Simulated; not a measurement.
# Hf2Te: a trial structure relaxed, part 2 of 4

Aim: relax Hf2Te from this start, marcasite type (Pnnm, No. 58), and see where it ends.

DFT PBE, scalar-relativistic, plane waves, PAW. The steps go on from the part before.

## 3. Rough relaxation on the coarse mesh

Contents of input.yaml:

```yaml
crystal:
  lattice:
    - [5.2890580384, 0.0, 0.0]
    - [0.0, 6.455254519, 0.0]
    - [0.0, 0.0, 4.0298038386]
  atoms:
    - { symbol: Hf, position: [0.2004, 0.3787, 0.0] }
    - { symbol: Hf, position: [0.7996, 0.6213, 0.0] }
    - { symbol: Hf, position: [0.7004, 0.1213, 0.5] }
    - { symbol: Hf, position: [0.2996, 0.8787, 0.5] }
    - { symbol: Te, position: [0.0, 0.0, 0.0] }
    - { symbol: Te, position: [0.5, 0.5, 0.5] }
basis:
  ecutwfc: 420
kpoints:
  mp_grid: { grid: [4, 4, 4] }
hamiltonian:
  xc: pbe
scf:
  occupations: { method: gaussian, width: 0.1 }
  lower_state_search: "off"
output:
  forces: true
  stress: true
  eigenvalues: true
relax:
  adjacent_minimum: "off"
  f_tol: 0.04
  max_steps: 70
  cell: { stress_tol: 0.4 }
```

Launch:

```sh
dft run input.yaml --threads 1 --pin off --max-ram 2560MiB --backend cpu --events-out ev --progress --plain --runs-dir out
```

Output:

```text
Warning: RAYON_NUM_THREADS=1 ignored (pool sized by the plan → 1); use --threads N
Engine: dft, x86_64-unknown-linux-gnu
Pseudopotentials: kind: paw
Pseudopotential: Hf, paw, valence charge 26, recommended cutoff 420 eV (normal), Hf.paw
Pseudopotential: Te, paw, valence charge 16, recommended cutoff 420 eV (normal), Te.paw
Functional definition: PBE
  parameter kappa = 0.804
  parameter beta = 0.06672455060314922
  exchange = pbe_x(kappa = kappa, mu = beta*pi^2/3)
  correlation = pbe_c(beta = beta)
Crystal: 6 atoms, lattice volume = 137.586 Å³
Basis set: ecut = 420 eV, 2693 PW (Γ), exchange–correlation on 72×90×54 points (8 copies of the dense FFT grid, shifted against one another)
Bands: 82, of which v1, the nominal top of the filled ones, is band 68 counted from 1 (67 counted from 0)
Symmetry: 8 space group operations
Space group: Pnnm (ITA 58), of the structure as read, at distance tolerance 5.2e-5 Å
k-points: 27 of 64
Non-local potential: Hf, projectors of the file, l = 0: 3, l = 1: 2, l = 2: 2, l = 3: 3
Non-local potential: Te, projectors of the file, l = 0: 2, l = 1: 2, l = 2: 2, l = 3: 2
PAW form: soft (Blöchl's): semilocal exchange-correlation on the pseudo side does not see the compensation charge
PAW one-centre angular grid: Hf, 590 points (default); XC on 64 Gauss nodes
PAW one-centre angular grid: Te, 590 points (default); XC on 64 Gauss nodes
Initial density: superposition of atomic densities (neutral atoms: chi_scale 0, normalization atom), corrected by the library's trained network
Initial wavefunctions: pseudopotential atomic-orbital guess
Functional: x = pbe(κ = 0.804, μ = 0.2195149727645171), c = pbe(β = 0.06672455060314922)
SCF iter   1: F=—  HF=-76841.988119 eV  |F-HF|=—  |Δ(HF+E_count)|=         —  Δρ=5.57e-3  dr2=2.50e-2  ethr=1.77e-3  ⟨swp⟩=5.6  Hψ=7560  notcnv=0  defer=6
preconditioner: auto → Kerker (q_TF=auto, 2.723 Å⁻¹)  [metal: Δε(μ)=0.015 eV  Ē_g=16.888 eV  σ=0.100 eV  W_gap=0.08  n_scr=42 (ndim 8)  ℏωp=32.9 eV  f_vac=0.000  D(μ)=5.21/eV (n_scr^D=42)]
SCF iter   2: F=—  HF=-76841.985396 eV  |F-HF|=—  |Δ(HF+E_count)|=   2.72e-3  Δρ=3.45e-3  dr2=1.08e-2  ethr=1.84e-5  ⟨swp⟩=2.0  Hψ=3865  notcnv=0  defer=10
SCF iter   3: F=—  HF=-76841.984651 eV  |F-HF|=—  |Δ(HF+E_count)|=   7.45e-4  Δρ=5.44e-4  dr2=4.62e-4  ethr=7.91e-6  ⟨swp⟩=2.0  Hψ=3503  notcnv=0  defer=10
SCF iter   4: F=—  HF=-76841.984660 eV  |F-HF|=—  |Δ(HF+E_count)|=   8.61e-6  Δρ=1.96e-4  dr2=6.48e-5  ethr=3.39e-7  ⟨swp⟩=2.0  Hψ=3717  notcnv=0  defer=10
SCF iter   5: F=—  HF=-76841.984656 eV  |F-HF|=—  |Δ(HF+E_count)|=   3.65e-6  Δρ=1.18e-4  dr2=1.76e-5  ethr=4.77e-8  ⟨swp⟩=2.4  Hψ=3964  notcnv=0  defer=10
SCF iter   6: F=—  HF=-76841.984628 eV  |F-HF|=—  |Δ(HF+E_count)|=   2.80e-5  Δρ=5.61e-5  dr2=4.80e-6  ethr=1.30e-8  ⟨swp⟩=3.2  Hψ=4285  notcnv=0  defer=10
SCF iter   7: F=—  HF=-76841.984627 eV  |F-HF|=—  |Δ(HF+E_count)|=   7.09e-7  Δρ=1.26e-5  dr2=3.41e-7  ethr=3.53e-9  ⟨swp⟩=2.0  Hψ=3348  notcnv=0  defer=10
SCF iter   8: F=-76841.984627 eV  HF=-76841.984627 eV  |F-HF|=5.97e-9  |Δ(HF+E_count)|=   7.19e-8  Δρ=4.45e-6  dr2=3.41e-8  ethr=7.35e-11  ⟨swp⟩=9.3  Hψ=10726  notcnv=0
SCF 1 converged in 8 iterations: F = -76841.984627 eV  dr2 = 3.41e-8
relax step   1: F+E_penalty+E_count = -76841.98462735 eV  Δ(F+E_penalty+E_count) = +0.000e0 eV  max|allowed force component| = 1.704e0 eV/Å  Δτ_max = 0.0000 Å  P = +18.261 GPa  Ω = 137.586 Å³  (8 SCF iters, dr2 threshold 1.00e-7 eV, accepted)
Crystal: 6 atoms, lattice volume = 153.087 Å³
Basis set: ecut = 420 eV, 2997 PW (Γ), exchange–correlation on 72×90×54 points (8 copies of the dense FFT grid, shifted against one another)
Initial density: handed on by an earlier stage of this run
Initial wavefunctions: those handed on with the density
iter 1 solved again at ethr=4.06e-4 eV; its pass at ethr=3.10e-3 eV (dr2=5.53e-1 eV) is discarded
SCF iter   1: F=—  HF=-76843.772683 eV  |F-HF|=—  |Δ(HF+E_count)|=         —  Δρ=1.41e-2  dr2=5.53e-1  ethr=4.06e-4  ⟨swp⟩=1.0  Hψ=11564  notcnv=0
preconditioner: auto → Kerker (q_TF=auto, 2.675 Å⁻¹)  [metal: Δε(μ)=0.031 eV  Ē_g=16.763 eV  σ=0.100 eV  W_gap=0.17  n_scr=50 (ndim 8)  ℏωp=31.2 eV  f_vac=0.000  D(μ)=2.86/eV (n_scr^D=14)]
SCF iter   2: F=—  HF=-76843.667975 eV  |F-HF|=—  |Δ(HF+E_count)|=   1.05e-1  Δρ=8.35e-3  dr2=2.07e-1  ethr=4.06e-4  ⟨swp⟩=2.0  Hψ=2641  notcnv=0
SCF iter   3: F=—  HF=-76843.614560 eV  |F-HF|=—  |Δ(HF+E_count)|=   5.34e-2  Δρ=1.32e-3  dr2=2.52e-3  ethr=1.52e-4  ⟨swp⟩=2.2  Hψ=3792  notcnv=0
SCF iter   4: F=—  HF=-76843.610789 eV  |F-HF|=—  |Δ(HF+E_count)|=   3.77e-3  Δρ=9.91e-4  dr2=1.15e-3  ethr=1.85e-6  ⟨swp⟩=3.0  Hψ=5078  notcnv=0
SCF iter   5: F=—  HF=-76843.611225 eV  |F-HF|=—  |Δ(HF+E_count)|=   4.36e-4  Δρ=3.50e-4  dr2=2.90e-4  ethr=8.43e-7  ⟨swp⟩=2.0  Hψ=3871  notcnv=0
SCF iter   6: F=—  HF=-76843.611174 eV  |F-HF|=—  |Δ(HF+E_count)|=   5.17e-5  Δρ=9.39e-5  dr2=2.24e-5  ethr=2.13e-7  ⟨swp⟩=2.0  Hψ=3167  notcnv=0
SCF iter   7: F=—  HF=-76843.611174 eV  |F-HF|=—  |Δ(HF+E_count)|=   5.86e-7  Δρ=3.46e-5  dr2=3.25e-6  ethr=1.64e-8  ⟨swp⟩=2.0  Hψ=3875  notcnv=0
SCF iter   8: F=-76843.611173 eV  HF=-76843.611174 eV  |F-HF|=1.13e-7  |Δ(HF+E_count)|=   7.12e-7  Δρ=8.10e-6  dr2=1.58e-7  ethr=4.41e-10  ⟨swp⟩=9.4  Hψ=11126  notcnv=0
SCF 2 converged in 8 iterations: F = -76843.611173 eV  dr2 = 1.58e-7
relax step   2: F+E_penalty+E_count = -76843.61117339 eV  Δ(F+E_penalty+E_count) = -1.627e0 eV  max|allowed force component| = 2.107e-1 eV/Å  Δτ_max = 0.1041 Å  P = +4.136 GPa  Ω = 153.087 Å³  energy of the carried Pulay correction = -4.348e-3 eV  (8 SCF iters, dr2 threshold 6.00e-7 eV, accepted)
Crystal: 6 atoms, lattice volume = 156.947 Å³
Basis set: ecut = 420 eV, 3073 PW (Γ), exchange–correlation on 72×90×54 points (8 copies of the dense FFT grid, shifted against one another)
iter 1 solved again at ethr=8.18e-5 eV; its pass at ethr=3.10e-3 eV (dr2=1.11e-1 eV) is discarded
SCF iter   1: F=—  HF=-76844.114681 eV  |F-HF|=—  |Δ(HF+E_count)|=         —  Δρ=8.96e-3  dr2=1.13e-1  ethr=8.18e-5  ⟨swp⟩=2.0  Hψ=12163  notcnv=0
preconditioner: auto → Kerker (q_TF=auto, 2.664 Å⁻¹)  [metal: Δε(μ)=0.033 eV  Ē_g=12.054 eV  σ=0.100 eV  W_gap=0.18  n_scr=50 (ndim 8)  ℏωp=27.2 eV  f_vac=0.000  D(μ)=2.12/eV (n_scr^D=8)]
SCF iter   2: F=—  HF=-76844.093888 eV  |F-HF|=—  |Δ(HF+E_count)|=   2.08e-2  Δρ=5.41e-3  dr2=5.09e-2  ethr=8.18e-5  ⟨swp⟩=1.0  Hψ=2214  notcnv=0
SCF iter   3: F=—  HF=-76844.079601 eV  |F-HF|=—  |Δ(HF+E_count)|=   1.43e-2  Δρ=8.35e-4  dr2=1.02e-3  ethr=3.75e-5  ⟨swp⟩=2.0  Hψ=3821  notcnv=0
SCF iter   4: F=—  HF=-76844.079577 eV  |F-HF|=—  |Δ(HF+E_count)|=   2.38e-5  Δρ=4.78e-4  dr2=5.00e-4  ethr=7.50e-7  ⟨swp⟩=2.6  Hψ=4694  notcnv=0
SCF iter   5: F=—  HF=-76844.079404 eV  |F-HF|=—  |Δ(HF+E_count)|=   1.73e-4  Δρ=2.39e-4  dr2=1.66e-4  ethr=3.68e-7  ⟨swp⟩=2.0  Hψ=3337  notcnv=0
SCF iter   6: F=—  HF=-76844.079369 eV  |F-HF|=—  |Δ(HF+E_count)|=   3.53e-5  Δρ=8.09e-5  dr2=2.46e-5  ethr=1.22e-7  ⟨swp⟩=2.1  Hψ=3658  notcnv=0
SCF iter   7: F=—  HF=-76844.079361 eV  |F-HF|=—  |Δ(HF+E_count)|=   8.34e-6  Δρ=2.54e-5  dr2=2.51e-6  ethr=1.81e-8  ⟨swp⟩=2.0  Hψ=3425  notcnv=0
SCF iter   8: F=-76844.079360 eV  HF=-76844.079360 eV  |F-HF|=6.46e-8  |Δ(HF+E_count)|=   7.83e-7  Δρ=8.51e-6  dr2=1.49e-7  ethr=4.41e-10  ⟨swp⟩=6.9  Hψ=11139  notcnv=0
SCF 3 converged in 8 iterations: F = -76844.079360 eV  dr2 = 1.49e-7
relax step   3: F+E_penalty+E_count = -76844.07935969 eV  Δ(F+E_penalty+E_count) = -4.682e-1 eV  max|allowed force component| = 1.002e-1 eV/Å  Δτ_max = 0.0826 Å  P = +0.246 GPa  Ω = 156.947 Å³  energy of the carried Pulay correction = -5.360e-3 eV  (8 SCF iters, dr2 threshold 6.00e-7 eV, accepted)
[... 12 lines left out ...]
relax step   4: F+E_penalty+E_count = -76844.23562404 eV  Δ(F+E_penalty+E_count) = -1.563e-1 eV  max|allowed force component| = 1.051e-1 eV/Å  Δτ_max = 0.0440 Å  P = -0.120 GPa  Ω = 155.681 Å³  energy of the carried Pulay correction = -5.031e-3 eV  (7 SCF iters, dr2 threshold 6.00e-7 eV, accepted)
[... 11 lines left out ...]
relax step   5: F+E_penalty+E_count = -76844.24359054 eV  Δ(F+E_penalty+E_count) = -7.967e-3 eV  max|allowed force component| = 1.966e-2 eV/Å  Δτ_max = 0.0126 Å  P = +0.018 GPa  Ω = 154.992 Å³  energy of the carried Pulay correction = -4.850e-3 eV  (6 SCF iters, dr2 threshold 6.00e-7 eV, accepted)
Basis set: ecut = 420 eV, 3015 PW (Γ), exchange–correlation on 80×100×50 points (8 copies of the dense FFT grid, shifted against one another)
Initial wavefunctions: pseudopotential atomic-orbital guess (no wavefunctions were taken with the density)
iter 1 solved again at ethr=8.17e-8 eV; its pass at ethr=3.10e-3 eV (dr2=1.11e-4 eV) is discarded
SCF iter   1: F=—  HF=-76844.255704 eV  |F-HF|=—  |Δ(HF+E_count)|=         —  Δρ=3.81e-4  dr2=2.08e-5  ethr=8.17e-8  ⟨swp⟩=4.0  Hψ=13890  notcnv=0
preconditioner: auto → Kerker (q_TF=auto, 2.669 Å⁻¹)  [metal: Δε(μ)=0.054 eV  Ē_g=12.071 eV  σ=0.100 eV  W_gap=0.28  n_scr=44 (ndim 8)  ℏωp=27.3 eV  f_vac=0.000  D(μ)=2.99/eV (n_scr^D=12)]
SCF iter   2: F=—  HF=-76844.256054 eV  |F-HF|=—  |Δ(HF+E_count)|=   3.50e-4  Δρ=2.48e-4  dr2=2.89e-5  ethr=1.53e-8  ⟨swp⟩=3.1  Hψ=4566  notcnv=0
SCF iter   3: F=—  HF=-76844.256029 eV  |F-HF|=—  |Δ(HF+E_count)|=   2.49e-5  Δρ=1.29e-4  dr2=5.81e-6  ethr=1.53e-8  ⟨swp⟩=2.0  Hψ=4001  notcnv=0
SCF iter   4: F=—  HF=-76844.256063 eV  |F-HF|=—  |Δ(HF+E_count)|=   3.37e-5  Δρ=5.38e-5  dr2=1.01e-6  ethr=4.27e-9  ⟨swp⟩=3.0  Hψ=4248  notcnv=0
SCF iter   5: F=—  HF=-76844.256070 eV  |F-HF|=—  |Δ(HF+E_count)|=   7.35e-6  Δρ=1.40e-5  dr2=7.27e-8  ethr=7.39e-10  ⟨swp⟩=2.0  Hψ=4051  notcnv=0
SCF iter   6: F=—  HF=-76844.256070 eV  |F-HF|=—  |Δ(HF+E_count)|=   5.34e-7  Δρ=2.51e-6  dr2=4.05e-9  ethr=5.35e-11  ⟨swp⟩=2.0  Hψ=4052  notcnv=0
SCF iter   7: F=-76844.256070 eV  HF=-76844.256070 eV  |F-HF|=2.33e-10  |Δ(HF+E_count)|=   1.26e-8  Δρ=4.02e-7  dr2=3.93e-10  ethr=2.82e-12  ⟨swp⟩=4.9  Hψ=8498  notcnv=0
SCF 6 converged in 7 iterations: F = -76844.256070 eV  dr2 = 3.93e-10
relax step   6: F+E_penalty+E_count = -76844.25607048 eV  Δ(F+E_penalty+E_count) = -1.248e-2 eV  max|allowed force component| = 1.929e-2 eV/Å  Δτ_max = 0.0000 Å  P = +0.149 GPa  Ω = 154.992 Å³  stress off target by 2.88e-1 GPa  SCF on the basis re-selected at this cell (its energy is not comparable with the rows above)  (7 SCF iters)
basis re-selected at this cell: Δ(F+E_penalty+E_count) = -1.248e-2 eV, ΔP = +0.132 GPa vs the last step (what re-selecting the basis moved, of the pressure what is left beyond the Pulay correction that the steps carried, after the strain that the cell walked since its last selection, with what the two solves' SCF thresholds leave and, on support functions, any second-order correction that the steps lacked; it is no measure of the basis error at this ecutwfc). The dense FFT grid was sized anew with the basis: this SCF ran on 40×50×25 points, the steps before it on 36×45×27, so part of this shift can come from that change (see relax.cell in the input reference). This SCF's stress stands 2.88e-1 GPa from its target on what of the cell is left free (relax.cell.stress_tol is 4.00e-1 GPa) and its largest allowed force component is 1.93e-2 eV/Å (relax.f_tol is 4.00e-2 eV/Å): within both
SCF converged after 7 iterations
Free energy (F): -76844.256070 eV
Harris-Foulkes:  -76844.256070 eV  (|F-HF|=2.33e-10)
Internal energy: -76844.241123 eV  (E = F + TS)
E sigma→0 (E₀):  -76844.248597 eV
Entropy (-TS):   -0.014948 eV (-2.491 meV/atom)
Fermi energy:    15.806720 eV
--- Per-component energies (eV) ---
  E_band       = -685.690842
  E_kinetic    = 2050.753426
  E_local      = -25218.743627  (includes V_loc(G=0)·N_el)
  E_nonlocal   = -5599.284738
  E_hartree    = 12204.091794
  E_xc         = -1445.017959
  E_vxc        = -1268.856844  (∫ρ·V_xc dr)
  E_paw        = -37031.142066  (= ΣΔE_a)
  E_vpaw       = 4942.256231  (= ΣTr[D̂ρ^β])
  E_aug_tail   = -0.000375  (compensation charges beyond the density's cutoff)
  E_ewald      = -21804.897576
  E_smearing   = -0.014948  (= −TS)
  E_closure    = 0.000000  (closes the sum)
  Σ components = -76844.256070   (vs F -76844.256070, Δ=0.00e0)
--- Forces (eV/Å), atoms counted from 1 ---
  atom   1  Hf    -0.01928978     0.01893029    -0.00000000
  atom   2  Hf     0.01928978    -0.01893029     0.00000000
  atom   3  Hf    -0.01928978    -0.01893029    -0.00000000
  atom   4  Hf     0.01928978     0.01893029     0.00000000
  atom   5  Te    -0.00000000    -0.00000000     0.00000000
  atom   6  Te    -0.00000000    -0.00000000     0.00000000
  max |Σ_I F_I| component: 3.47e-18 eV/Å
--- Stress (GPa, compression-positive) ---
       -0.044177       0.000000       0.000000
        0.000000       0.204009      -0.000000
        0.000000      -0.000000       0.287663
  P = ⅓ Tr σ = 0.1492 GPa (1.492 kbar)
--- Band table (eV; the first three rows and the last of 27) ---
  k-point 0: bands = ["-46.8157", "-46.8115", "-46.7996", "-46.7972", "-22.0374", "-22.0370", "-22.0344", "-22.0229", "-21.9913", "-21.9913", "-21.9711", "-21.9701", "-21.9622", "-21.9622", "-15.6482", "-15.6216", "-15.6077", "-15.5337", "-15.4917", "-15.4598", "-15.4446", "-15.4354", "-15.4293", "-15.3920", "-15.1492", "-15.1361", "2.1909", "2.9814", "3.1621", "3.1685", "3.1687", "3.1769", "3.1775", "3.1781", "3.1799", "3.1832", "3.2067", "3.2069", "3.2095", "3.2119", "3.2119", "3.2121", "3.2135", "3.2192", "3.2326", "3.2338", "3.2361", "3.2400", "3.2431", "3.2496", "3.2517", "3.2531", "3.2652", "3.2711", "3.2862", "3.3345", "9.4687", "9.8635", "11.0681", "11.5489", "12.6000", "12.6097", "13.5835", "13.6381", "14.5019", "15.6307", "15.7171", "15.8594", "15.9121", "16.5597", "16.5891", "16.7360", "16.7636", "16.7779", "17.0600", "17.8813", "17.9904", "18.6687", "18.9006", "19.1428", "19.2716", "19.7140"]
  k-point 1: bands = ["-46.8137", "-46.8108", "-46.7980", "-46.7963", "-22.0398", "-22.0395", "-22.0316", "-22.0236", "-21.9864", "-21.9863", "-21.9698", "-21.9692", "-21.9640", "-21.9640", "-15.6287", "-15.6080", "-15.5956", "-15.5484", "-15.5351", "-15.5121", "-15.4938", "-15.4864", "-15.4234", "-15.3928", "-15.1438", "-15.1338", "2.5901", "3.0534", "3.1690", "3.1728", "3.1732", "3.1743", "3.1751", "3.1765", "3.1910", "3.1927", "3.2051", "3.2084", "3.2094", "3.2106", "3.2116", "3.2117", "3.2198", "3.2245", "3.2327", "3.2377", "3.2397", "3.2416", "3.2458", "3.2480", "3.2491", "3.2548", "3.2678", "3.2719", "3.3332", "3.4702", "10.1016", "10.4480", "10.6757", "11.0074", "11.1555", "11.5210", "13.4409", "14.3329", "15.0480", "15.0701", "15.6573", "15.7130", "15.9308", "16.1547", "16.6169", "16.8098", "17.5205", "17.6042", "17.6517", "17.9042", "18.1229", "18.9863", "19.1225", "19.2689", "19.5768", "19.5798"]
  k-point 2: bands = ["-46.8109", "-46.8109", "-46.7959", "-46.7959", "-22.0420", "-22.0420", "-22.0269", "-22.0269", "-21.9816", "-21.9816", "-21.9677", "-21.9677", "-21.9658", "-21.9658", "-15.5983", "-15.5983", "-15.5898", "-15.5898", "-15.5579", "-15.5579", "-15.5417", "-15.5417", "-15.4033", "-15.4033", "-15.1351", "-15.1351", "3.0143", "3.0143", "3.1689", "3.1689", "3.1768", "3.1768", "3.1784", "3.1784", "3.1988", "3.1988", "3.2044", "3.2044", "3.2100", "3.2100", "3.2126", "3.2126", "3.2227", "3.2227", "3.2390", "3.2390", "3.2406", "3.2406", "3.2438", "3.2438", "3.2574", "3.2574", "3.2716", "3.2716", "3.6266", "3.6266", "9.4243", "9.4243", "10.9827", "10.9827", "11.3893", "11.3893", "14.2115", "14.2115", "14.2615", "14.2615", "15.3238", "15.3238", "17.4627", "17.4627", "17.7893", "17.7893", "17.8060", "17.8060", "18.0066", "18.0066", "18.9879", "18.9879", "19.4506", "19.4506", "19.5928", "19.5928"]
  k-point 26: bands = ["-46.8108", "-46.8108", "-46.7960", "-46.7960", "-22.0420", "-22.0420", "-22.0269", "-22.0269", "-21.9817", "-21.9817", "-21.9677", "-21.9677", "-21.9658", "-21.9658", "-15.6277", "-15.6277", "-15.5850", "-15.5850", "-15.5527", "-15.5527", "-15.5249", "-15.5249", "-15.3997", "-15.3997", "-15.1362", "-15.1362", "3.0199", "3.0199", "3.1686", "3.1686", "3.1760", "3.1760", "3.1787", "3.1787", "3.1990", "3.1990", "3.2058", "3.2058", "3.2098", "3.2098", "3.2121", "3.2121", "3.2255", "3.2255", "3.2367", "3.2367", "3.2396", "3.2396", "3.2430", "3.2430", "3.2572", "3.2572", "3.2690", "3.2690", "3.6204", "3.6204", "9.6387", "9.6387", "10.7868", "10.7868", "11.2033", "11.2033", "14.4677", "14.4677", "15.0049", "15.0049", "15.5872", "15.5872", "16.2585", "16.2585", "16.5436", "16.5436", "17.6663", "17.6663", "18.4591", "18.4591", "19.2910", "19.2910", "19.3921", "19.3921", "19.6478", "19.6478"]
--- Relaxed structure (5 steps of the walk, 5 accepted, 1 SCFs on fresh bases) ---
  F+E_penalty+E_count = -76844.25607048 eV   max|allowed force component| = 1.929e-2 eV/Å   (the final SCF, on the basis selected at the relaxed cell)
  cell:  # Å, volume = 154.9921 Å³
    - [5.8820990198627525, 4.044959177117758e-33, 6.412740158845227e-34]
    - [4.455198390550938e-33, 7.199568651867914, 1.685750742370625e-33]
    - [4.88595222824902e-34, 1.0523589414690194e-33, 3.6599131540420595]
  atoms:
    - { symbol: Hf, position: [0.18809206204164144, 0.35353315955101333, -8.552847072295026e-50] }
    - { symbol: Hf, position: [0.8119079379583586, 0.6464668404489867, -1.7105694144590052e-49] }
    - { symbol: Hf, position: [0.6880920620416414, 0.14646684044898667, 0.5] }
    - { symbol: Hf, position: [0.3119079379583586, 0.8535331595510135, 0.5] }
    - { symbol: Te, position: [-6.5596688990071295e-19, -2.6873045375219854e-19, 3.7092061506874214e-68] }
    - { symbol: Te, position: [0.5, 0.5000000000000001, 0.5] }
```

Run time: 4.3 min. Hardware: 1 thread of an x86-64 CPU, shared host; peak memory 0.61 GiB.

Step by step:

| step | E - E(step 1) (eV/cell) | largest force component (eV/Å) | pressure (GPa) | volume (Å³) |
| --- | --- | --- | --- | --- |
| 1 | 0.0000 | 1.7041 | 18.26 | 137.59 |
| 2 | -1.6265 | 0.2107 | 4.14 | 153.09 |
| 3 | -2.0947 | 0.1002 | 0.25 | 156.95 |
| 4 | -2.2510 | 0.1051 | -0.12 | 155.68 |
| 5 | -2.2590 | 0.0197 | 0.02 | 154.99 |
| 6 | -2.2714 | 0.0193 | 0.15 | 154.99 |

Step 1 is the start. Step 6 repeats the geometry before it on a plane-wave basis chosen anew for that cell, so its energy need not be comparable with the rows above.

|  | before | after | change |
| --- | --- | --- | --- |
| a (Å) | 5.289 | 5.882 | +11.2 % |
| b (Å) | 6.455 | 7.200 | +11.5 % |
| c (Å) | 4.030 | 3.660 | -9.2 % |
| volume (Å³/atom) | 22.93 | 25.83 | +12.7 % |
| shortest distance (Å) | 2.636 | 2.775 | +5.3 % |
| space group (0.01 Å) | Pnnm | Pnnm | same |

The run keeps the 8 symmetry operations of the start, so it could not have lowered the symmetry.

[end of part 2 of 4]
